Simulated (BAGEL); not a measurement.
**C2H7AlO (SMILES [CH3][Al]([CH3])[OH]): levels of theory compared**

Wanted: a comparison of 4 runs (B3LYP/6-31G*, B3LYP/cc-pVDZ, PBE0/cc-pVDZ, RI-MP2/cc-pVDZ) of C2H7AlO. 

Program for the calculation: BAGEL 1.2.2.

4 further runs of the same task are left out: 2 that didn't finish, 2 set aside as unsound or not needed.

### 1 The structure to begin with

C2H7AlO has 11 atoms, charge 0, and is taken as a singlet. SMILES: `[CH3][Al]([CH3])[OH]`. Geometry: relaxed at PBE0-D4/def2-TZVP.

Bond lengths: C1–Al2 1.945 Å, Al2–C3 1.954 Å, Al2–O4 1.705 Å, C1–H5 1.095 Å, C1–H6 1.095 Å, C1–H7 1.092 Å, C3–H8 1.096 Å, C3–H9 1.094 Å, C3–H10 1.094 Å, O4–H11 0.955 Å. Some angles: C1–Al2–C3 124.1°, C1–Al2–O4 115.8°, C3–Al2–O4 120.1°, Al2–C1–H5 111.5°, Al2–C1–H6 111.0°, Al2–C1–H7 111.9°, Al2–C3–H8 110.5°, Al2–C3–H9 112.7°, Al2–C3–H10 111.9°, Al2–O4–H11 123.0°.

### 2 The energy at B3LYP/6-31G(d) (density fitting with cc-pvqz-jkfit, spherical functions) (run 1)

job.json reads:

```json
{ "bagel" : [

{
  "title" : "molecule",
  "basis" : "6-31gs.json",
  "df_basis" : "cc-pvqz-jkfit",
  "angstrom" : true,
  "geometry" : [
    { "atom" : "C", "xyz" : [   -0.015900,    1.513700,   -1.055700 ] },
    { "atom" : "Al", "xyz" : [   -0.229400,   -0.242300,   -0.246600 ] },
    { "atom" : "C", "xyz" : [    0.537500,   -0.754200,    1.475800 ] },
    { "atom" : "O", "xyz" : [   -1.135900,   -1.369900,   -1.148400 ] },
    { "atom" : "H", "xyz" : [    1.037800,    1.807200,   -1.105000 ] },
    { "atom" : "H", "xyz" : [   -0.523000,    2.283700,   -0.464200 ] },
    { "atom" : "H", "xyz" : [   -0.425500,    1.548200,   -2.067700 ] },
    { "atom" : "H", "xyz" : [    1.530400,   -1.197100,    1.337200 ] },
    { "atom" : "H", "xyz" : [   -0.068800,   -1.495100,    2.004500 ] },
    { "atom" : "H", "xyz" : [    0.667000,    0.108000,    2.136200 ] },
    { "atom" : "H", "xyz" : [   -1.308600,   -2.259500,   -0.845500 ] }
  ]
},
{ "title" : "ks", "xc_func" : "b3lyp" },
{ "title" : "print", "file" : "orbitals.molden", "orbitals" : true }

]}
```

The basis set 6-31G* is read from a file made from the Basis Set Exchange's data (not shown).

Run with:

```bash
$ BAGEL_NUM_THREADS=1 BAGEL job.json > job.out
```

Log:

```text
* using 1 threads per process

  ===============================================================
  ===============================================================

  *** Geometry ***

  { "atom" : "C", "xyz" : [     -0.030047,      2.860478,     -1.994984 ] },
  { "atom" : "Al", "xyz" : [     -0.433503,     -0.457881,     -0.466006 ] },
  { "atom" : "C", "xyz" : [      1.015728,     -1.425231,      2.788858 ] },
  { "atom" : "O", "xyz" : [     -2.146540,     -2.588736,     -2.170161 ] },
  { "atom" : "H", "xyz" : [      1.961158,      3.415113,     -2.088147 ] },
  { "atom" : "H", "xyz" : [     -0.988327,      4.315568,     -0.877211 ] },
  { "atom" : "H", "xyz" : [     -0.804078,      2.925674,     -3.907387 ] },
  { "atom" : "H", "xyz" : [      2.892037,     -2.262191,      2.526942 ] },
  { "atom" : "H", "xyz" : [     -0.130013,     -2.825330,      3.787956 ] },
  { "atom" : "H", "xyz" : [      1.260447,      0.204090,      4.036833 ] },
  { "atom" : "H", "xyz" : [     -2.472896,     -4.269836,     -1.597763 ] },

  Number of auxiliary basis functions:      823

  Since a DF basis is specified, we compute 2- and 3-index integrals:
    o Being stored without compression. Storage requirement is 0.036 GB

  Number of basis functions:       74
  Number of electrons      :       40

    * METHOD: MOLECULE                             0.84

  *** Kohn-Sham DFT ***

    * Removing 20200 points whose weight is below 1.00e-10
    * Grid points: 143766

  === Nuclear Repulsion ===
   154.6090696765

       - DIIS with orbital gradients will be used.

  === KS iteration (b3lyp / 6-31gs.json) ===
      0       -364.04472254          0.12221540           0.52
      1       -309.11154404          0.17153946           0.51
      2       -320.68712781          0.20411218           0.53
      3       -375.58272956          0.17157118           0.54
      4       -396.76775557          0.05346118           0.52
      5       -397.78602034          0.02776575           0.51
      6       -398.09793691          0.01028837           0.53
      7       -398.14248625          0.00132080           0.53
      8       -398.14286831          0.00081942           0.51
      9       -398.14315955          0.00015949           0.54
     10       -398.14316963          0.00001971           0.52
     11       -398.14316965          0.00001790           0.53
     12       -398.14316978          0.00000482           0.52
     13       -398.14316979          0.00000146           0.52
     14       -398.14316979          0.00000042           0.53
     15       -398.14316979          0.00000017           0.53
     16       -398.14316979          0.00000004           0.53
     17       -398.14316979          0.00000001           0.50
     18       -398.14316979          0.00000000           0.51
    * SCF iteration converged.

    * Permanent dipole moment:
           (   -0.160800,     0.250747,    -0.467543) a.u.

    * METHOD: KS                                  10.81

    * METHOD: PRINT                                0.01

  ===============================================================
```

Run time: 12 s. Hardware: 1 thread of Arm Neoverse V1, shared host; peak memory 0.51 GiB.

### 3 A single-point energy at B3LYP/cc-pVDZ (density fitting with cc-pvqz-jkfit) (run 2)

input.json reads:

```json
{ "bagel" : [

{
  "title" : "molecule",
  "basis" : "cc-pvdz.json",
  "df_basis" : "cc-pvqz-jkfit",
  "angstrom" : true,
  "geometry" : [
    { "atom" : "C", "xyz" : [      -0.015900,       1.513700,      -1.055700 ] },
    { "atom" : "Al", "xyz" : [      -0.229400,      -0.242300,      -0.246600 ] },
    { "atom" : "C", "xyz" : [       0.537500,      -0.754200,       1.475800 ] },
    { "atom" : "O", "xyz" : [      -1.135900,      -1.369900,      -1.148400 ] },
    { "atom" : "H", "xyz" : [       1.037800,       1.807200,      -1.105000 ] },
    { "atom" : "H", "xyz" : [      -0.523000,       2.283700,      -0.464200 ] },
    { "atom" : "H", "xyz" : [      -0.425500,       1.548200,      -2.067700 ] },
    { "atom" : "H", "xyz" : [       1.530400,      -1.197100,       1.337200 ] },
    { "atom" : "H", "xyz" : [      -0.068800,      -1.495100,       2.004500 ] },
    { "atom" : "H", "xyz" : [       0.667000,       0.108000,       2.136200 ] },
    { "atom" : "H", "xyz" : [      -1.308600,      -2.259500,      -0.845500 ] }
  ]
},

{
  "title" : "ks",
  "xc_func" : "b3lyp"
},

{
  "title" : "print",
  "file" : "orbitals.molden",
  "orbitals" : true
}

]}
```

The basis set cc-pVDZ is read from a file made from the Basis Set Exchange's data (not shown).

Run with:

```bash
$ BAGEL_NUM_THREADS=1 BAGEL input.json > input.out
```

Log:

```text
* using 1 threads per process

  ===============================================================
  ===============================================================

  *** Geometry ***

  { "atom" : "C", "xyz" : [     -0.030047,      2.860478,     -1.994984 ] },
  { "atom" : "Al", "xyz" : [     -0.433503,     -0.457881,     -0.466006 ] },
  { "atom" : "C", "xyz" : [      1.015728,     -1.425231,      2.788858 ] },
  { "atom" : "O", "xyz" : [     -2.146540,     -2.588736,     -2.170161 ] },
  { "atom" : "H", "xyz" : [      1.961158,      3.415113,     -2.088147 ] },
  { "atom" : "H", "xyz" : [     -0.988327,      4.315568,     -0.877211 ] },
  { "atom" : "H", "xyz" : [     -0.804078,      2.925674,     -3.907387 ] },
  { "atom" : "H", "xyz" : [      2.892037,     -2.262191,      2.526942 ] },
  { "atom" : "H", "xyz" : [     -0.130013,     -2.825330,      3.787956 ] },
  { "atom" : "H", "xyz" : [      1.260447,      0.204090,      4.036833 ] },
  { "atom" : "H", "xyz" : [     -2.472896,     -4.269836,     -1.597763 ] },

  Number of auxiliary basis functions:      823

  Since a DF basis is specified, we compute 2- and 3-index integrals:
    o Being stored without compression. Storage requirement is 0.059 GB

  Number of basis functions:       95
  Number of electrons      :       40

    * METHOD: MOLECULE                             0.88

  *** Kohn-Sham DFT ***

    * Removing 20200 points whose weight is below 1.00e-10
    * Grid points: 143766

  === Nuclear Repulsion ===
   154.6090696765

       - DIIS with orbital gradients will be used.

  === KS iteration (b3lyp / cc-pvdz.json) ===
      0       -370.59078156          0.08833574           0.62
      1       -288.02929090          0.16923256           0.62
      2       -334.34941604          0.18899259           0.62
      3       -361.24332456          0.12395632           0.62
      4       -375.72144755          0.08711969           0.61
      5       -384.81808664          0.08981871           0.60
[... 14 lines of this table left out ...]
     20       -398.16720963          0.00000002           0.63
     21       -398.16720963          0.00000000           0.63
    * SCF iteration converged.

    * Permanent dipole moment:
           (   -0.155567,     0.222383,    -0.439653) a.u.

    * METHOD: KS                                  14.78

    * METHOD: PRINT                                0.02

  ===============================================================
```

Run time: 16 s. Hardware: 1 thread of Arm Neoverse V1, shared host; peak memory 0.62 GiB.

### 4 A single-point energy at PBE0/cc-pVDZ (density fitting with cc-pvqz-jkfit) (run 3)

input.json reads:

```json
{ "bagel": [

{
  "title": "molecule",
  "basis": "cc-pvdz.json",
  "df_basis": "cc-pvqz-jkfit",
  "angstrom": "true",
  "geometry": [
    { "atom": "C", "xyz": [   -0.015900,    1.513700,   -1.055700 ] },
    { "atom": "Al", "xyz": [   -0.229400,   -0.242300,   -0.246600 ] },
    { "atom": "C", "xyz": [    0.537500,   -0.754200,    1.475800 ] },
    { "atom": "O", "xyz": [   -1.135900,   -1.369900,   -1.148400 ] },
    { "atom": "H", "xyz": [    1.037800,    1.807200,   -1.105000 ] },
    { "atom": "H", "xyz": [   -0.523000,    2.283700,   -0.464200 ] },
    { "atom": "H", "xyz": [   -0.425500,    1.548200,   -2.067700 ] },
    { "atom": "H", "xyz": [    1.530400,   -1.197100,    1.337200 ] },
    { "atom": "H", "xyz": [   -0.068800,   -1.495100,    2.004500 ] },
    { "atom": "H", "xyz": [    0.667000,    0.108000,    2.136200 ] },
    { "atom": "H", "xyz": [   -1.308600,   -2.259500,   -0.845500 ] }
  ]
},
{
  "title": "ks",
  "xc_func": "pbe0",
  "charge": 0
},
{
  "title": "print",
  "file": "orbitals.molden",
  "orbitals": "true"
}

]}
```

The basis set cc-pVDZ is read from a file made from the Basis Set Exchange's data (not shown).

Run with:

```bash
$ BAGEL_NUM_THREADS=1 BAGEL input.json > input.out
```

Log:

```text
* using 1 threads per process

  ===============================================================
  ===============================================================

  *** Geometry ***

  { "atom" : "C", "xyz" : [     -0.030047,      2.860478,     -1.994984 ] },
  { "atom" : "Al", "xyz" : [     -0.433503,     -0.457881,     -0.466006 ] },
  { "atom" : "C", "xyz" : [      1.015728,     -1.425231,      2.788858 ] },
  { "atom" : "O", "xyz" : [     -2.146540,     -2.588736,     -2.170161 ] },
  { "atom" : "H", "xyz" : [      1.961158,      3.415113,     -2.088147 ] },
  { "atom" : "H", "xyz" : [     -0.988327,      4.315568,     -0.877211 ] },
  { "atom" : "H", "xyz" : [     -0.804078,      2.925674,     -3.907387 ] },
  { "atom" : "H", "xyz" : [      2.892037,     -2.262191,      2.526942 ] },
  { "atom" : "H", "xyz" : [     -0.130013,     -2.825330,      3.787956 ] },
  { "atom" : "H", "xyz" : [      1.260447,      0.204090,      4.036833 ] },
  { "atom" : "H", "xyz" : [     -2.472896,     -4.269836,     -1.597763 ] },

  Number of auxiliary basis functions:      823

  Since a DF basis is specified, we compute 2- and 3-index integrals:
    o Being stored without compression. Storage requirement is 0.059 GB

  Number of basis functions:       95
  Number of electrons      :       40

    * METHOD: MOLECULE                             0.89

  *** Kohn-Sham DFT ***

    * Removing 20200 points whose weight is below 1.00e-10
    * Grid points: 143766

  === Nuclear Repulsion ===
   154.6090696765

       - DIIS with orbital gradients will be used.

  === KS iteration (pbe0 / cc-pvdz.json) ===
      0       -370.28664744          0.08808241           0.65
      1       -287.98494439          0.17003300           0.62
      2       -345.82325946          0.18599620           0.63
      3       -372.19248223          0.10541359           0.63
      4       -376.56473463          0.08196356           0.65
      5       -384.45052737          0.09962110           0.65
[... 14 lines of this table left out ...]
     20       -397.84652881          0.00000004           0.63
     21       -397.84652881          0.00000001           0.63
    * SCF iteration converged.

    * Permanent dipole moment:
           (   -0.169542,     0.207823,    -0.454683) a.u.

    * METHOD: KS                                  15.12

    * METHOD: PRINT                                0.02

  ===============================================================
```

Wall time 16 s (1 thread of Arm Neoverse V1, shared host); peak memory 0.62 GiB.

### 5 A single-point energy at RI-MP2/cc-pVDZ (density fitting with cc-pvqz-jkfit) (run 4)

job.json reads:

```json
{ "bagel" : [

{
  "title" : "molecule",
  "basis" : "cc-pvdz.json",
  "df_basis" : "cc-pvqz-jkfit",
  "angstrom" : true,
  "geometry" : [
    { "atom" : "C", "xyz" : [      -0.015900,       1.513700,      -1.055700 ] },
    { "atom" : "Al", "xyz" : [      -0.229400,      -0.242300,      -0.246600 ] },
    { "atom" : "C", "xyz" : [       0.537500,      -0.754200,       1.475800 ] },
    { "atom" : "O", "xyz" : [      -1.135900,      -1.369900,      -1.148400 ] },
    { "atom" : "H", "xyz" : [       1.037800,       1.807200,      -1.105000 ] },
    { "atom" : "H", "xyz" : [      -0.523000,       2.283700,      -0.464200 ] },
    { "atom" : "H", "xyz" : [      -0.425500,       1.548200,      -2.067700 ] },
    { "atom" : "H", "xyz" : [       1.530400,      -1.197100,       1.337200 ] },
    { "atom" : "H", "xyz" : [      -0.068800,      -1.495100,       2.004500 ] },
    { "atom" : "H", "xyz" : [       0.667000,       0.108000,       2.136200 ] },
    { "atom" : "H", "xyz" : [      -1.308600,      -2.259500,      -0.845500 ] }
  ]
},

{
  "title" : "hf"
},

{
  "title" : "mp2",
  "ncore" : 8
}

]}
```

The basis set cc-pVDZ is read from a file made from the Basis Set Exchange's data (not shown).

Run with:

```bash
$ BAGEL_NUM_THREADS=1 BAGEL job.json > job.out
```

Log:

```text
* using 1 threads per process

  ===============================================================
  ===============================================================

  *** Geometry ***

  { "atom" : "C", "xyz" : [     -0.030047,      2.860478,     -1.994984 ] },
  { "atom" : "Al", "xyz" : [     -0.433503,     -0.457881,     -0.466006 ] },
  { "atom" : "C", "xyz" : [      1.015728,     -1.425231,      2.788858 ] },
[... 7 lines of this table left out ...]
  { "atom" : "H", "xyz" : [     -2.472896,     -4.269836,     -1.597763 ] },

  Number of auxiliary basis functions:      823

  Since a DF basis is specified, we compute 2- and 3-index integrals:
    o Being stored without compression. Storage requirement is 0.059 GB

  Number of basis functions:       95
  Number of electrons      :       40

    * METHOD: MOLECULE                             0.89

  *** RHF ***

  === Nuclear Repulsion ===
   154.6090696765

      * DIIS with orbital gradients will be used.

  === RHF iteration (cc-pvdz.json) ===
      0       -396.34547139          0.01857542           0.19
      1       -396.56304800          0.01107709           0.19
      2       -396.66002561          0.00169821           0.18
[... 8 lines of this table left out ...]
     11       -396.66278092          0.00000001           0.18
    * SCF iteration converged.

    * Permanent dipole moment:
           (   -0.196549,     0.214312,    -0.516665) a.u.

    * METHOD: HF                                   2.57

  *** RHF ***

  === Nuclear Repulsion ===
   154.6090696765

      * DIIS with orbital gradients will be used.

  === RHF iteration (cc-pvdz.json) ===
      0       -396.66278092          0.00000000           0.18
    * SCF iteration converged.

    * Permanent dipole moment:
           (   -0.196549,     0.214312,    -0.516665) a.u.

  === DF-MP2 calculation ===

    * freezing 8 orbitals
    * 3-index integral transformation done
    * assembly done

      MP2 correlation energy:   -0.5492251771      0.13

      MP2 total energy:       -397.2120060964

    * METHOD: MP2                                  0.52

  ===============================================================
```

It took 4.2 s on 1 thread of Arm Neoverse V1, shared host; peak memory 0.19 GiB.

### 6 The series

```csv
run,level,frozen core orbitals,energy (Eh),dipole moment (D),HOMO energy (eV),LUMO energy (eV),wall time
1,"B3LYP/6-31G* (density fitting with cc-pvqz-jkfit, spherical functions)",–,-398.143170,1.41,-7.14,0.06,12 s
2,B3LYP/cc-pVDZ (density fitting with cc-pvqz-jkfit),–,-398.167210,1.31,-7.25,-0.03,16 s
3,PBE0/cc-pVDZ (density fitting with cc-pvqz-jkfit),–,-397.846529,1.34,-7.51,0.18,16 s
4,RI-MP2/cc-pVDZ (density fitting with cc-pvqz-jkfit),8,-397.212006,–,–,–,4.2 s
```

### 7 Results

| quantity | value |
| --- | --- |
| run 4: total energy | -397.21201 Eh |
| run 4: correlation energy (8 core orbitals frozen) | -549.2 mEh |

In words: Over runs 1, 2, 3 the dipole moment (its size) runs from 1.31 D (B3LYP/cc-pVDZ) to 1.41 D (B3LYP/6-31G*). Over runs 1, 2, 3 the HOMO–LUMO gap runs from 7.20 eV (B3LYP/6-31G*) to 7.69 eV (PBE0/cc-pVDZ). The two ends differ in method and basis. Totals of different functionals can't be ranked against each other. All runs together took 48 s, the longest 16 s.
